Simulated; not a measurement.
**GaH₃S + H₂: a complex and its separated parts**

The complex below is one end of an elementary step. How strongly is it bound against its free parts?

Program: an electronic-structure code, Gaussian basis. Level of theory: PBE0-D4/def2-TZVP structures, single points in def2-TZVPP, no counterpoise correction. These are calculated values, not measurements.

Levels: SPW92, PBE-D4, BLYP-D4, r2SCAN-D4, B97M-V, PBE0-D4, B3LYP-D4, r2SCAN0-D4, BHLYP-D4, CAM-B3LYP-D4, wB97X-V, wB97M-V, B2PLYP, PBE-QIDH, RPA on PBE, Hartree-Fock, MP2, CCSD, CCSD(T).

Cores are frozen in the correlated methods. Filled d shells of the heavier atoms are correlated. B3LYP uses VWN-RPA correlation. B2PLYP carries no dispersion term here.

95 further runs of the same task are left out: 1 that didn't finish, 94 set aside as unsound or not needed.

## 1. Where the work starts

The complex: 7 atoms, charge 0, spin multiplicity 1.

Atoms are counted from 1 here; the program's logs count them from 0.

Bond lengths: Ga1–S2 2.204 Å, Ga1–H3 1.559 Å, Ga1–H4 1.560 Å, S2–H7 1.343 Å, H5–H6 0.749 Å. Angles: S2–Ga1–H3 115.2°, S2–Ga1–H4 118.1°, H3–Ga1–H4 126.6°, Ga1–S2–H7 94.9°.

As a file:

```
Ga   -0.80137   -0.27707    0.21586
S    -0.73562    1.66344   -0.82702
H    -1.28882   -1.47978   -0.64809
H    -0.42290   -0.31223    1.72919
H     1.77802   -0.67170   -0.57669
H     1.77930   -1.27732   -0.13527
H    -0.30851    2.35455    0.24202
```

Its parts: GaH₃S holds atoms 1, 2, 3, 4, 7; H₂ holds atoms 5, 6. Each part counts its atoms afresh in its own runs.

## 2. Relaxing GaH₃S alone

Contents of relax-a/in.yaml:

```yaml
crystal:
  periodic: [false, false, false]
  atoms:
    - {symbol: Ga, position_ang: [-0.801375, -0.277067, 0.215864]}
    - {symbol: S, position_ang: [-0.735615, 1.663439, -0.827023]}
    - {symbol: H, position_ang: [-1.288824, -1.479775, -0.648093]}
    - {symbol: H, position_ang: [-0.422896, -0.312226, 1.729194]}
    - {symbol: H, position_ang: [-0.308508, 2.354548, 0.242020]}
basis:
  gaussian: {orbitals: def2-TZVP}
hamiltonian: {xc: pbe0, dispersion: d4}
relax: {f_tol: 0.005, max_steps: 200}
```

Command:

```console
dft run in.yaml --threads 2 --pin off --events-out ev --progress --plain --max-ram 4352MiB
```

After this run come: Relaxing H₂ alone; SPW92/def2-TZVPP; PBE-D4/def2-TZVPP; BLYP-D4/def2-TZVPP; r2SCAN-D4/def2-TZVPP; B97M-V/def2-TZVPP; PBE0-D4/def2-TZVPP; B3LYP-D4/def2-TZVPP; r2SCAN0-D4/def2-TZVPP; BHLYP-D4/def2-TZVPP; CAM-B3LYP-D4/def2-TZVPP; wB97X-V/def2-TZVPP; wB97M-V/def2-TZVPP; B2PLYP/def2-TZVPP; PBE-QIDH/def2-TZVPP; RPA on PBE/def2-TZVPP; CCSD(T)/def2-TZVPP; Vibrations of GaH₃S; Vibrations of H₂.

Q: Predict the outcome of this session. Wanted: complex less parts, CCSD(T)/def2-TZVPP; with zero-point energy; largest T1 diagnostic.

As calculated:

| quantity | value |
| --- | --- |
| complex less parts, CCSD(T)/def2-TZVPP | -0.86 kcal/mol |
| with zero-point energy | +0.41 kcal/mol |
| largest T1 diagnostic | 0.013 |

What this shows: At CCSD(T) the complex lies 0.86 kcal/mol below its parts. Among the functionals B3LYP-D4 lands nearest to CCSD(T) (-0.04 kcal/mol) and SPW92 farthest (-1.94 kcal/mol). By rung, the mean size of the error is: LDA 1.94, GGA 0.34, meta-GGA 0.19, hybrid 0.28, range-separated hybrid 0.26, double hybrid 0.32 kcal/mol. PBE-D4 gives a relative energy 0.48 kcal/mol too low, an error of 56 % of the reference. No counterpoise was applied, and triple zeta lacks some correlation, so the CCSD(T) reference has a basis error of its own, and close matches with it are partly luck.

Time and hardware: 159 of the runs behind this (inputs of 2 to 7 atoms) needed 0.1 to 68 s of wall time each (median 1.7 s), on 2 threads of Intel Xeon Platinum 8259CL. Among them: PBE-D4/def2-TZVPP (7 runs), 0.15 to 1.8 s each; PBE0-D4/def2-TZVPP (7 runs), 0.15 to 2.5 s each; r2SCAN-D4/def2-TZVPP (7 runs), 0.35 to 3.4 s each; r2SCAN0-D4/def2-TZVPP (7 runs), 0.35 to 3.8 s each; wB97M-V/def2-TZVPP (7 runs), 0.3 to 7 s each; PBE0-D4/def2-TZVP vibrational analysis (6 runs), 0.35 to 68 s each. The times give a sense of scale, and aren't a controlled comparison. The hosts were shared, so the times are rough. The program was a development build.
